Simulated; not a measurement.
# NiS2 (2H monolayer type, one sheet): the dielectric function from several functionals

How does NiS2 (2H monolayer type, one sheet) absorb light if electrons and holes don't interact? The runs, in order: optics with PBE on 12×12×1; optics with r2SCAN on 12×12×1; optics with LDA on 12×12×1.

Method: plane waves, PAW; no local fields, no excitons.

1 further run of the same task is left out (it didn't finish).

**1. The system as given**

Symmetry: P-6m2, No. 187, hexagonal system. Conventional cell: a = 3.505 Å, b = 3.505 Å, c = 29.717 Å, α = 90.00°, β = 90.00°, γ = 120.00°. Around Ni (site symmetry -6m2) lie 6 S at 2.28 Å. S (site symmetry 3m) is surrounded by 1 S at 2.11 Å and 3 Ni at 2.28 Å.

As a file:

```
Ni S
1.0
     3.50516    0.00000    0.00000
    -1.75258    3.03556    0.00000
     0.00000    0.00000   29.71673
Ni S
1 2
Direct
  0.33333 0.66667 0.30286
  0.66667 0.33333 0.33843
  0.66667 0.33333 0.26729
```

Cell and atoms come from an earlier r2SCAN relaxation. No spin polarisation is used; should the compound be magnetic, its bands and low-energy spectrum would differ. The cell holds one sheet and vacuum, and is periodic in the plane alone; ε, where given, is a mean over the whole height of the cell, so ε₂ and ε₁ − 1 scale inversely with that height and aren't the sheet's own values.

**2. Optics, PBE**

The input, input.yaml:

```yaml
crystal:
  lattice:
    - [3.5051572222, 0.0, 0.0]
    - [-1.7525786111, 3.0355551987, 0.0]
    - [0.0, 0.0, 29.7167319184]
  atoms:
    - { symbol: Ni, position: [0.3333333333, 0.6666666667, 0.3028596827] }
    - { symbol: S, position: [0.6666666667, 0.3333333333, 0.3384334795] }
    - { symbol: S, position: [0.6666666667, 0.3333333333, 0.2672858859] }
  periodic: [true, true, false]
kpoints:
  mp_grid: { grid: [12, 12, 1] }
hamiltonian:
  xc: pbe
scf:
  occupations: { method: fermi_dirac, width: 0.02 }
output:
  optics: { e_range: [0, 12], de: 0.05, sigma: 0.1, bands: auto }
  write_density: true
  write_potential: true
  elf: true
  volumetric_format: npy
```

On the command line:

```console
dft run input.yaml --threads 4 --pin off --max-ram 5529MiB --backend cpu --events-out ev --progress --plain --runs-dir out
```

The log of the run:

```text
Warning: RAYON_NUM_THREADS=4 ignored (pool sized by the plan → 4); use --threads N
Engine: dft, aarch64-unknown-linux-gnu
Pseudopotentials: kind: paw
Pseudopotential: Ni, paw, valence charge 18, recommended cutoff 420 eV (normal), Ni.paw
Pseudopotential: S, paw, valence charge 6, recommended cutoff 420 eV (normal), S.paw
Functional definition: PBE
  parameter kappa = 0.804
  parameter beta = 0.06672455060314922
  exchange = pbe_x(kappa = kappa, mu = beta*pi^2/3)
  correlation = pbe_c(beta = beta)
Crystal: 3 atoms, lattice volume = 316.189 Å³
Basis set: ecut = 420 eV, 6153 PW (Γ)
Bands: 19, of which v1, the nominal top of the filled ones, is band 15 counted from 1 (14 counted from 0)
Symmetry: 12 space group operations
Space group: P-6m2 (ITA 187), of the structure as read, at distance tolerance 6.8e-5 Å
k-points: 19 of 144 (time reversal used)
Non-local potential: Ni, projectors of the file, l = 0: 3, l = 1: 2, l = 2: 3, l = 3: 1
Non-local potential: S, projectors of the file, l = 0: 2, l = 1: 2, l = 2: 2
PAW form: soft (Blöchl's): semilocal exchange-correlation on the pseudo side does not see the compensation charge
PAW one-centre angular grid: Ni, 590 points (default); XC on 64 Gauss nodes
PAW one-centre angular grid: S, 110 points (default); XC on 64 Gauss nodes
Initial density: superposition of atomic densities (neutral atoms: chi_scale 0, normalization atom), corrected by the library's trained network
Initial wavefunctions: pseudopotential atomic-orbital guess
Functional: x = pbe(κ = 0.804, μ = 0.2195149727645171), c = pbe(β = 0.06672455060314922)
SCF iter   1: F=—  HF=-7644.049098 eV  |F-HF|=—  |Δ(HF+E_count)|=         —  Δρ=1.06e-2  dr2=3.29e-1  ethr=1.77e-3  ⟨swp⟩=13.7  Hψ=3057  notcnv=0
preconditioner: auto → LDOS  [metal: Δε(μ)=0.070 eV  Ē_g=8.457 eV  σ=0.020 eV  W_gap=0.50  n_scr=16 (ndim 8)  ℏωp=9.8 eV  f_vac=0.807  D(μ)=0.92/eV (n_scr^D=6)  β→1.0]
SCF iter   2: F=—  HF=-7644.015322 eV  |F-HF|=—  |Δ(HF+E_count)|=   3.38e-2  Δρ=7.47e-3  dr2=1.14e-1  ethr=1.10e-3  ⟨swp⟩=3.2  Hψ=740  notcnv=0
SCF iter   3: F=—  HF=-7644.021402 eV  |F-HF|=—  |Δ(HF+E_count)|=   6.08e-3  Δρ=3.06e-3  dr2=1.96e-2  ethr=3.80e-4  ⟨swp⟩=3.8  Hψ=765  notcnv=0
SCF iter   4: F=—  HF=-7644.019188 eV  |F-HF|=—  |Δ(HF+E_count)|=   2.21e-3  Δρ=6.54e-4  dr2=8.76e-4  ethr=6.52e-5  ⟨swp⟩=2.5  Hψ=665  notcnv=0
SCF iter   5: F=—  HF=-7644.019446 eV  |F-HF|=—  |Δ(HF+E_count)|=   2.58e-4  Δρ=6.94e-5  dr2=2.07e-5  ethr=2.92e-6  ⟨swp⟩=3.3  Hψ=850  notcnv=0
SCF iter   6: F=—  HF=-7644.019451 eV  |F-HF|=—  |Δ(HF+E_count)|=   4.83e-6  Δρ=1.72e-5  dr2=1.55e-6  ethr=6.90e-8  ⟨swp⟩=3.0  Hψ=753  notcnv=0
SCF iter   7: F=—  HF=-7644.019436 eV  |F-HF|=—  |Δ(HF+E_count)|=   1.47e-5  Δρ=2.47e-5  dr2=1.17e-6  ethr=5.16e-9  ⟨swp⟩=2.6  Hψ=735  notcnv=0
SCF iter   8: F=—  HF=-7644.019436 eV  |F-HF|=—  |Δ(HF+E_count)|=   8.07e-8  Δρ=4.51e-6  dr2=4.10e-8  ethr=3.91e-9  ⟨swp⟩=2.7  Hψ=560  notcnv=0
SCF iter   9: F=—  HF=-7644.019436 eV  |F-HF|=—  |Δ(HF+E_count)|=   7.45e-9  Δρ=3.86e-7  dr2=5.24e-10  ethr=1.37e-10  ⟨swp⟩=2.6  Hψ=709  notcnv=0
SCF iter  10: F=—  HF=-7644.019436 eV  |F-HF|=—  |Δ(HF+E_count)|=  1.27e-11  Δρ=3.01e-7  dr2=1.49e-10  ethr=1.75e-12  ⟨swp⟩=3.1  Hψ=766  notcnv=0
SCF iter  11: F=-7644.019436 eV  HF=-7644.019436 eV  |F-HF|=1.27e-11  |Δ(HF+E_count)|=  1.18e-11  Δρ=1.39e-8  dr2=6.41e-13  ethr=1.00e-12  ⟨swp⟩=4.7  Hψ=1686  notcnv=0
SCF 1 converged in 11 iterations: F = -7644.019436 eV  dr2 = 6.41e-13
NSCF: frozen V_eff on 19 k-points
Optics k sum: 0 of 19 k-points
[...]
WARN: The output density's exchange-correlation potential varies sharply where the density is thin. Do not read a vacuum level from v_tot or v_xc, or from such a field of the output density. On a cell that repeats whose density bears no net charge and no dipole along the vacuum's axis use v_es (v_loc + v_h of the components); under efield.dipole_correction with no amplitude use v_es + v_field, which holds any external_charges[].barrier, or the levels of the report's work_function block, which leave it out; under a non-zero efield.amplitude the vacuum is tilted and has no level; on a cell that repeats and bears such a dipole with no correction it is tilted too, and efield.dipole_correction with no amplitude gives each side of its ramp a level where efield: is served; in a cell that repeats whose density bears a net charge (total_charge, or a fill off its count) it is curved and has none; of a slab under crystal.periodic whose density bears no net charge use v_es, which has a level on each side, short of where the two are joined; of another it falls or rises all the way out and has none; of a slab beside external_charges read slab_vacuum_level instead, which it has where they leave it neutral. The grid or the basis barely resolves most such structure, and the values can differ between equally converged runs; as a rule a tighter scf.convergence.dr2_threshold does not remove it. Where the density itself ripples (under the LDA too) a higher basis.ecutwfc lessens it. The files hold the spikes' plane waves up to the density's cutoff. Files: v_tot_of_output_density and the like, and their columns of v_z.tsv (output.write_potential); v_xc_of_output_density and the like, and their columns of v_comp_z.tsv (output.write_potential_components). Measured: with its Gaussian average of σ = 0.25 Å subtracted twice, the exchange-correlation potential is over 0.1 eV at 1275 of the grid points where the equally averaged density (valence and model cores) is under 1e-3 e/Å³, and 0.948 eV at the most among them, at an averaged density of 5.3e-4 e/Å³. The input density's (outcome.potential() and, of a run that writes arrays, v_tot and v_xc) is over 0.1 eV, so measured, at 1275 points of its own thin density, 0.948 eV at the most. See output.write_potential in the manual, Limitations
WARN: output.optics: on 3 of the rows wanted, those up to 25.942 eV, the energy-loss function is not bounded in the bands left out, and is left empty along some axis. In full: what the bands over the 160 summed would add to eps1, eps2 and the energy-loss function is held between a lower and an upper bound (5 Lanczos steps). eps1, eps2 and their loss function (loss_summed_bands) are given on every row as the summed bands alone make them. Along an axis, on a row where the two bounds hold the loss function to about 1 % of the greater of itself and 0.5 % of |1/eps|, its cell (loss_completed) is given, with the completed eps1 and eps2 that it is formed of (a cell that is left empty reads nan in the table and null in the record). The two bounds hold it so along every axis on 237 of the 240 rows up to 12.000 eV; on the other 3, the lowest at 0.050 eV, those cells are left empty along some axis; the steps ended with no row wanted left that a further step could bound, as where the summed bands' own error is too great, or, of a sum inside the cells of its k-points, where these part, or are assumed to part, too far in what the bands left out add (a denser output.optics.nscf_kmesh narrows that). The run works to bound the rows up to 25.942 eV and no higher ones: a peak of the loss function over that energy may be left empty with no warning. To have the run work for it, set output.optics.bands.spectra_wanted_up_to to a higher energy. perfect_screening_sum, loss_f_sum_n_eff and, beside carriers, perfect_screening_limit are those of loss_summed_bands: over the bounded function the two sums would run over rows that are not all bounded, and lack what the bands left out lay past the top of the energy grid. Bounded is said of the bands left out alone, which are those that the basis at basis.ecutwfc holds: it says nothing of that cutoff, of the k-point mesh, of what the sum inside its cells errs by (eps2_relative_error), of the factors of all_electron_strengths, nor of how far the SCF is converged. The bands left out are taken at the k-points, and what their mean over the points' cells stands off that by is in neither bound: the run's estimate of it, which the test of a row counts in, is 0.04 % of |eps| at the most among the values given; where the mean stood off by over 0.5 % the points' spread read 0.1 to 3 times that
SCF converged after 11 iterations
Free energy (F): -7644.019436 eV
Harris-Foulkes:  -7644.019436 eV  (|F-HF|=1.27e-11)
Internal energy: -7644.018071 eV  (E = F + TS)
E sigma→0 (E₀):  -7644.018754 eV
Entropy (-TS):   -0.001365 eV (-0.455 meV/atom)
Fermi energy:    -3.712382 eV
--- Per-component energies (eV) ---
  E_band       = -830.860714
  E_kinetic    = 497.423878
  E_local      = -54600.071969  (includes V_loc(G=0)·N_el)
  E_nonlocal   = 697.479016
  E_hartree    = 26699.489605
  E_xc         = -278.182221
  E_vxc        = -283.155719  (∫ρ·V_xc dr)
  E_paw        = -2833.817432  (= ΣΔE_a)
  E_vpaw       = -541.515731  (= ΣTr[D̂ρ^β])
  E_aug_tail   = 0.000514  (compensation charges beyond the density's cutoff)
  E_ewald      = 22173.660537
  E_smearing   = -0.001365  (= −TS)
  E_closure    = 0.000000  (closes the sum)
  Σ components = -7644.019436   (vs F -7644.019436, Δ=0.00e0)
--- Band table (eV; the first three rows and the last of 19) ---
  k-point 0: bands = ["-107.5164", "-68.3319", "-67.7381", "-67.7381", "-21.0924", "-16.6232", "-10.5277", "-9.2303", "-9.2303", "-7.2216", "-7.2216", "-5.5650", "-3.7321", "-3.7321", "-3.5723", "-3.5712", "-3.5712", "-1.5915", "-0.3956"]
  k-point 1: bands = ["-107.5164", "-68.3319", "-67.7383", "-67.7382", "-21.0433", "-16.5819", "-10.4947", "-9.3766", "-9.2076", "-7.2771", "-7.2757", "-5.6059", "-4.0446", "-3.8850", "-3.8777", "-3.5300", "-3.4141", "-1.1512", "-0.2922"]
  k-point 2: bands = ["-107.5164", "-68.3319", "-67.7389", "-67.7383", "-20.9050", "-16.4652", "-10.4433", "-9.7180", "-9.1431", "-7.4432", "-7.4208", "-5.7395", "-4.5794", "-4.4419", "-4.2358", "-3.4266", "-3.1448", "-0.3938", "0.0056"]
  k-point 18: bands = ["-107.5163", "-68.3316", "-67.7407", "-67.7401", "-20.1457", "-15.8066", "-10.8304", "-10.3121", "-9.4443", "-8.8443", "-7.4096", "-6.3370", "-6.3280", "-6.0741", "-5.1313", "-3.7120", "-1.6623", "1.5700", "2.1338"]
  the weakly bound empty levels are not read free of the cell's end (no_gap_told)
```

Run time: 2.4 min. Hardware: 4 threads of Arm Neoverse V2, shared host; peak memory 1.6 GiB.

optics.tsv begins:

```
# eps2_relative_error = 0.0004
# drude_weight_relative_error = 0.0034
# drude_damping_ev = 0e0
# drude_plasma_energy_squared_ev2(xx yy zz xy xz yz) = 0.268683 0.268683 0.000000 0.000000 0.000000 0.000000
# drude_plasma_energy_ev(xx yy zz) = 0.518346 0.518346 0.000000
# f_sum_n_eff(xx yy zz) = 15.690449 15.690449 15.829545 of n_electrons = 30.000000
# n_bands = 160
# n_bands_set_by = photon_energy
# valid_up_to_ev = 34.992460
```

The dielectric function from optics.tsv (yy equals xx), one row in 8 (narrow peaks fall between the rows):

```csv
E (eV),ε₂ xx,ε₂ zz,ε₁ xx,ε₁ zz
0.05,1.65,0.02,-96.06,2.18
0.45,4.22,0.15,2.34,2.05
0.85,2.55,0.17,2.49,2.01
1.25,2.18,0.20,2.56,2.00
1.65,2.30,0.25,2.61,1.87
2.05,3.26,0.24,2.50,1.91
2.45,2.41,0.19,-1.98,1.84
2.85,0.17,0.15,0.51,1.86
3.25,0.14,0.16,1.35,1.96
3.65,0.70,0.11,2.51,1.90
4.05,1.97,0.09,1.19,2.02
4.45,0.75,0.08,0.86,2.15
4.85,0.64,0.02,1.32,2.42
5.25,1.21,0.10,1.04,2.90
5.65,0.55,3.06,1.09,5.45
6.05,0.51,0.51,1.66,1.88
6.45,1.15,0.73,0.86,2.04
6.85,0.71,0.67,0.81,3.07
7.25,0.45,2.68,0.96,3.19
7.65,0.46,5.85,1.18,2.10
8.05,0.49,0.61,1.29,-0.95
8.45,0.51,0.73,1.51,0.51
8.85,1.39,1.09,1.53,0.36
9.25,1.10,0.85,0.62,1.19
9.65,0.73,1.32,0.67,0.37
10.05,0.56,1.01,0.85,0.11
10.45,0.70,0.74,1.09,0.10
10.85,0.93,0.44,0.43,0.29
11.25,0.53,0.48,0.76,0.50
11.65,0.74,0.45,0.72,0.47
```

Tallest peaks of ε₂ (mean of the periodic axes): 6.0 at 0.25 eV, 5.0 at 2.30 eV, 2.0 at 4.05 eV.

(Continued in part 2 of 2.)
